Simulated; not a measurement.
# RuF4: the cost of one run

Method: DFT PBE, scalar-relativistic, plane waves, PAW.

2 further runs of the same task are left out: 1 that didn't finish, 1 set aside as unsound or not needed.

## (1) The starting structure

The structure is cubic, space group Im-3m (No. 229). Conventional cell: a = 4.853 Å, b = 4.853 Å, c = 4.853 Å, α = 90.00°, β = 90.00°, γ = 90.00°. Around Ru (site symmetry m-3m) lie 8 F at 2.10 Å. F (site symmetry -3m) is surrounded by 2 Ru at 2.10 Å.

As a file:

```cif
data_structure
_symmetry_space_group_name_H-M 'Im-3m'
_symmetry_Int_Tables_number 229
_cell_length_a 4.8535
_cell_length_b 4.8535
_cell_length_c 4.8535
_cell_angle_alpha 90.000
_cell_angle_beta 90.000
_cell_angle_gamma 90.000
_cell_volume 114.33
loop_
_atom_site_label
_atom_site_type_symbol
_atom_site_symmetry_multiplicity
_atom_site_Wyckoff_symbol
_atom_site_fract_x
_atom_site_fract_y
_atom_site_fract_z
_atom_site_occupancy
Ru1 Ru 2 a 0.00000 0.00000 0.00000 1
F1 F 8 c 0.25000 0.25000 0.75000 1
```

A structure generator made this guess: species swapped into a database cell of NiHg4 (Im-3m, No. 229), with Ru on the Ni sites and F on the Hg sites. The dimensions are guesses.

## (2) Probe: one point on a coarse mesh

Input file input.yaml:

```yaml
crystal:
  lattice:
    - [-2.42673305, 2.42673305, 2.42673305]
    - [2.42673305, -2.42673305, 2.42673305]
    - [2.42673305, 2.42673305, -2.42673305]
  atoms:
    - { symbol: Ru, position: [0.0, 0.0, 0.0], spin: 1.0 }
    - { symbol: F, position: [0.0, 0.0, 0.5] }
    - { symbol: F, position: [0.5, 0.0, 0.0] }
    - { symbol: F, position: [0.5, 0.5, 0.5] }
    - { symbol: F, position: [0.0, 0.5, 0.0] }
basis:
  ecutwfc: 420
kpoints:
  mp_grid: { grid: [6, 6, 6] }
hamiltonian:
  xc: pbe
scf:
  occupations: { method: gaussian, width: 0.1 }
  lower_state_search: "off"
output:
  forces: true
  stress: true
  eigenvalues: true
  populations: true
magnetization:
  spin_polarized: true
```

Run with:

```
$ dft run input.yaml --threads 1 --pin off --max-ram 2048MiB --backend cpu --events-out ev --progress --plain --runs-dir out
```

What time and memory should one allow on 1 thread of Arm Neoverse V2, shared host?

About 5.3 s, with a peak of 0.31 GiB.
